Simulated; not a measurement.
A first try at an atomisation energy of CH₅AlBBr, SMILES C[BH][AlH][Br], using the program's Python interface.

`tae_ch5albbr.py`
```python
"""Energy to split CH5AlBBr into its atoms."""

from collections import Counter

import dft as az


def total_energy(molecule, charge=0, unpaired=0):
    calc = (
        molecule.calculation()
        .basis(gaussian="def2-SVPD")  # the orbital basis, by name
        .correlation("MP2")  # correlation on top of the mean field
        .stress()  # GPa
    )
    if charge:
        calc = calc.charge(charge)
    if unpaired:
        calc = calc.spin("collinear", total=unpaired)
    report = calc.run(threads=1).report
    if report["published_state_doubts"]:
        print("  doubts:", report["published_state_doubts"])
    return report["free_energy_ev"]

geometry = (
    az.Crystal.molecule()
    .atom("C", (0.1989, 0.6121, -1.222))
    .atom("B", (0.751, -0.2459, -0.0765))
    .atom("Al", (-0.4448, -0.7653, 1.5331))
    .atom("Br", (-2.5859, -0.0063, 1.6686))
    .atom("H", (-0.1727, 1.6247, -0.833))
    .atom("H", (0.922, 0.8463, -2.0131))
    .atom("H", (-0.6936, 0.1438, -1.6849))
    .atom("H", (1.9122, -0.5999, -0.1433))
    .atom("H", (0.2015, -1.6559, 2.7541))
)

# Hund ground states
unpaired = {"C": 2, "B": 1, "Al": 1, "Br": 1, "H": 1}
counts = Counter(site.symbol for site in geometry.cartesian_sites)
atom_energy = {s: total_energy(az.Crystal.molecule().atom(s, (0, 0, 0)), 0, unpaired[s]) for s in counts}
whole = total_energy(geometry, 0, 0)
for s, e in atom_energy.items():
    print(f"{s:2s} x{counts[s]}  {e:14.5f} eV")
print(f"CH5AlBBr: {whole:.5f} eV")
split = sum(counts[s] * e for s, e in atom_energy.items()) - whole
print(f"atomisation energy (no zero-point term): {96.485332 * split:.1f} kJ/mol, {split / sum(counts.values()):.3f} eV an atom")
```

```console
$ python tae_ch5albbr.py
Traceback (most recent call last):
  File "tae_ch5albbr.py", line 40, in <module>
    atom_energy = {s: total_energy(az.Crystal.molecule().atom(s, (0, 0, 0)), 0, unpaired[s]) for s in counts}
                      ~~~~~~~~~~~~^^^^^^^^^^^^^^^^^^^^^^^^^^^^^^^^^^^^^^^^^^^^^^^^^^^^^^^^^^
  File "tae_ch5albbr.py", line 19, in total_energy
    report = calc.run(threads=1).report
             ~~~~~~~~^^^^^^^^^^^
  ...
dft.RefusalError: invalid value for `basis.gaussian`: such a run doesn't read output.stress; remove what it names
$ echo $?
1
```
(Library frames cut from the traceback.)

Why does it end like this?

The fault: a molecule has no stress. The change:

```diff
--- before
+++ after
@@ -12,3 +12,2 @@
         .correlation("MP2")  # correlation on top of the mean field
-        .stress()  # GPa
     )
```

With that change:

`python tae_ch5albbr.py` gives:
```text
C  x1     -1025.86273 eV
B  x1      -667.72875 eV
Al x1     -6580.30017 eV
Br x1    -69995.77339 eV
H  x5       -13.58606 eV
CH5AlBBr: -78366.95600 eV
atomisation energy (no zero-point term): 2832.9 kJ/mol, 3.262 eV an atom
```

Total energies depend on the basis set; only differences at equal settings carry meaning. The geometry is a force-field or estimated start, not a minimum of this method, and the basis set is short of its limit. All parts are taken at fixed geometry, without zero-point energy. In double-zeta sets correlated atomisation energies come out some 10 to 15 % low. The spin-orbit lowering of heavy atoms is left out. Finished in 6.6 s on 1 thread of Arm Neoverse V1, on a shared host, peak memory 0.38 GiB.

(Lines on the test bed's own set-up are left out of the output.)
